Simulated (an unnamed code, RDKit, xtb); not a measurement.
# Isomers of C4H8S3, a sample narrowed down, part 2 of 2

A sample of isomers of C4H8S3 is drawn. Aim: find which of them has the lowest free energy at 298.15 K, then its properties. The sample is small against all isomers, and the most stable one of this formula need not be in it.

xtb, the unnamed code and PySCF; isolated molecules.

## (10) c807a at MP2/def2-TZVPP

Input file input.yaml:

```yaml
crystal:
  periodic: [false, false, false]
  atoms:
    - {symbol: C, position_ang: [-1.453273, 1.686320, -0.511901]}
    - {symbol: C, position_ang: [-0.806390, 2.410309, 0.685721]}
    - {symbol: C, position_ang: [0.515910, 1.822887, 1.197085]}
    - {symbol: C, position_ang: [-2.096026, 0.316273, -0.150295]}
    - {symbol: S, position_ang: [-0.345111, 1.590072, -1.991906]}
    - {symbol: S, position_ang: [0.565533, -0.030748, 1.184792]}
    - {symbol: S, position_ang: [-1.476756, -0.433428, 1.414465]}
    - {symbol: H, position_ang: [0.484004, 0.645991, -1.484217]}
    - {symbol: H, position_ang: [-2.261364, 2.333694, -0.885473]}
    - {symbol: H, position_ang: [-0.624492, 3.461855, 0.411208]}
    - {symbol: H, position_ang: [-1.539777, 2.417584, 1.508885]}
    - {symbol: H, position_ang: [0.732032, 2.189981, 2.211741]}
    - {symbol: H, position_ang: [1.349175, 2.112637, 0.538455]}
    - {symbol: H, position_ang: [-1.979641, -0.395489, -0.978875]}
    - {symbol: H, position_ang: [-3.175676, 0.442744, 0.038129]}
basis:
  gaussian:
    orbitals: def2-TZVPP
correlation:
  method: mp2
  frozen_orbitals: {C: 1, S: 5, H: 0}
```

Launch:

```
$ dft run input.yaml --threads 4 --pin off --max-ram 7830MiB --events-out events.jsonl --progress --plain --runs-dir runs
```

Log:

```text
Warning: RAYON_NUM_THREADS=4 ignored (pool sized by the plan → 4); use --threads N
Functional definition: HF
  name "HF"
  exchange = exact_x
  correlation = 0
2110 factors; integrals over basis functions are off by at most 1.0e-3 eV
mean field evaluation 1: about -36698.3707 eV, gradient 3.4e1 eV
mean field evaluation 2: about -36698.8776 eV, gradient 3.4e1 eV
mean field evaluation 4: about -36702.6376 eV, gradient 6.0e0 eV
mean field evaluation 8: about -36702.7575 eV, gradient 4.0e-1 eV
mean field evaluation 16: about -36702.7584 eV, gradient 2.1e-6 eV
mean field -36702.75838190 eV, -1348.8014925118 hartree, gradient 2.1e-6 eV, S^2 0.000000; 0 other end points of the search recorded, 0 dependent functions left out
19 core orbitals not correlated: weight in the atoms' cores, before any rotation towards them, 1.000 or more for the frozen orbitals, at most 0.000 for the correlated occupied ones
reference -36702.75838190 eV, -1348.8014925118 hartree; 21, 21 occupied and 322, 322 virtual orbitals, 2110 factors
second order -33.07094117 eV of doubles, -0.00000000 eV of singles
Total energy: -36735.82932308 eV, -1350.0168271836 hartree
```

It took 12 s on 4 threads of Arm Neoverse V1, shared host; peak memory 1.5 GiB.

## (11) c218b at CCSD(T)/def2-SVP

Input file input.yaml:

```yaml
crystal:
  periodic: [false, false, false]
  atoms:
    - {symbol: C, position_ang: [-0.015770, 2.293505, -1.963016]}
    - {symbol: C, position_ang: [-0.357005, 0.101925, -0.221179]}
    - {symbol: C, position_ang: [-0.923704, 1.187829, 2.238638]}
    - {symbol: C, position_ang: [-2.073804, 1.612716, 1.334780]}
    - {symbol: S, position_ang: [0.375619, 0.523640, -1.839671]}
    - {symbol: S, position_ang: [0.542173, 0.910675, 1.178979]}
    - {symbol: S, position_ang: [-2.181227, 0.412464, -0.046912]}
    - {symbol: H, position_ang: [0.382124, 2.632510, -2.930058]}
    - {symbol: H, position_ang: [-1.105602, 2.443711, -1.942392]}
    - {symbol: H, position_ang: [0.462509, 2.858285, -1.149819]}
    - {symbol: H, position_ang: [-0.222017, -0.987248, -0.160434]}
    - {symbol: H, position_ang: [-1.174748, 0.271404, 2.794954]}
    - {symbol: H, position_ang: [-0.657000, 1.978134, 2.959059]}
    - {symbol: H, position_ang: [-1.918635, 2.631752, 0.948872]}
    - {symbol: H, position_ang: [-3.040882, 1.577471, 1.861423]}
basis:
  gaussian:
    orbitals: def2-SVP
correlation:
  method: ccsd_t
  frozen_orbitals: {C: 1, S: 5, H: 0}
```

Launch:

```
$ dft run input.yaml --threads 4 --pin off --max-ram 7830MiB --events-out events.jsonl --progress --plain --runs-dir runs
```

Log, cut to the lines that bear on the results:

```text
Warning: RAYON_NUM_THREADS=4 ignored (pool sized by the plan → 4); use --threads N
Functional definition: HF
  name "HF"
[...]
1481 factors; integrals over basis functions are off by at most 1.1e-3 eV
[...]
mean field -36686.53667422 eV, -1348.2053557499 hartree, gradient 2.8e-6 eV, S^2 0.000000; 0 other end points of the search recorded, 0 dependent functions left out
19 core orbitals not correlated: weight in the atoms' cores, before any rotation towards them, 1.000 or more for the frozen orbitals, at most 0.000 for the correlated occupied ones
reference -36686.53667422 eV, -1348.2053557499 hartree; 21, 21 occupied and 110, 110 virtual orbitals, 1481 factors
second order -26.09305523 eV of doubles, -0.00000000 eV of singles
cycle   1  -27.28283897 eV  change    -1.2e0 eV  update   1.2e-1
[...]
cycle   9  -28.18796855 eV  change    1.5e-5 eV  update   2.1e-5
perturbative correction -1.01695635 eV, -0.0373724567 hartree
Total energy: -36715.74159913 eV, -1349.2786169445 hartree
```

Wall time 27 s (4 threads of Arm Neoverse V1, shared host); peak memory 1.2 GiB.

## (12) Free energies and the winner

Energies in kcal/mol from c807a; G adds the thermal terms to the CCSD(T)/def2-SVP + MP2/def2-TZVPP - MP2/def2-SVP energy. The columns left of the relaxed level are at the tight-binding geometries.

```csv
label,SMILES,spin,GFN2-xTB,HF/STO-3G,r2SCAN-D4/def2-SVP,B3LYP/def2-SVP,HF/def2-SVP,MP2/def2-SVP,CCSD(T)/def2-SVP + MP2/def2-TZVPP - MP2/def2-SVP,G,share at equilibrium,T1
c807a,S[C@@H]1CCSSC1,singlet,0.0,0.0,0.0,0.0,0.0,0.0,0.0,0.0,98.6 %,0.010
c218b,CSC1SCCS1,singlet,19.8,-8.8,3.9,3.7,4.9,3.9,3.6,2.5,1.4 %,0.010
c526a,CSCSC(C)=S,singlet,26.6,28.8,6.4,4.2,9.4,8.6,9.7,5.7,< 0.1 %,0.015
c094a,CC1SCSCS1,singlet,21.2,-4.7,6.4,6.9,8.4,6.6,6.4,6.0,< 0.1 %,0.010
```

Lowest found: c807a, `S[C@@H]1CCSSC1`, a singlet. Bond lengths: C1–C2 1.542 Å, C2–C3 1.535 Å, C1–C4 1.556 Å, C1–S5 1.851 Å, C3–S6 1.854 Å, C4–S7 1.842 Å, S6–S7 2.094 Å, S5–H8 1.355 Å, C1–H9 1.101 Å, C2–H10 1.102 Å, C2–H11 1.103 Å, C3–H12 1.100 Å, C3–H13 1.101 Å, C4–H14 1.098 Å, C4–H15 1.103 Å. Some angles: C1–C2–C3 116.1°, C2–C1–C4 114.0°, C2–C1–S5 113.2°, C4–C1–S5 112.8°, C2–C3–S6 113.8°, C1–C4–S7 114.6°, C3–S6–S7 99.5°, C4–S7–S6 99.0°, C1–C2–H10 108.9°, C1–C2–H11 107.7°.

```xyz
15

C    -1.4533    1.6863   -0.5119
C    -0.8064    2.4103    0.6857
C     0.5159    1.8229    1.1971
C    -2.0960    0.3163   -0.1503
S    -0.3451    1.5901   -1.9919
S     0.5655   -0.0307    1.1848
S    -1.4768   -0.4334    1.4145
H     0.4840    0.6460   -1.4842
H    -2.2614    2.3337   -0.8855
H    -0.6245    3.4619    0.4112
H    -1.5398    2.4176    1.5089
H     0.7320    2.1900    2.2117
H     1.3492    2.1126    0.5385
H    -1.9796   -0.3955   -0.9789
H    -3.1757    0.4427    0.0381
```

## (13) Results

What follows sums up all 2 parts.

| quantity | value |
| --- | --- |
| lowest structure found | S[C@@H]1CCSSC1, singlet |
| next finalist | CSC1SCCS1, singlet, 2.5 kcal/mol higher in G |
| share at equilibrium, among the finalists | 98.6 % |
| funnel | 10 starts, 10 minima at GFN2-xTB, 10 screening runs, 4 relaxed, 4 ranked |

The search ends on `S[C@@H]1CCSSC1`. The margin, 2.5 kcal/mol, is modest. GFN2-xTB, r2SCAN-D4/def2-SVP, B3LYP/def2-SVP, HF/def2-SVP and MP2/def2-SVP already put its bonding pattern lowest among the structures in one piece; HF/STO-3G favours the singlet CSC1SCCS1. The search is not exhaustive (a finite list of starts, one conformer a finalist), so a lower isomer can't be ruled out. Only 4 drawn patterns were tried, so whole families of isomers are missing, and the result ranks this sample alone.
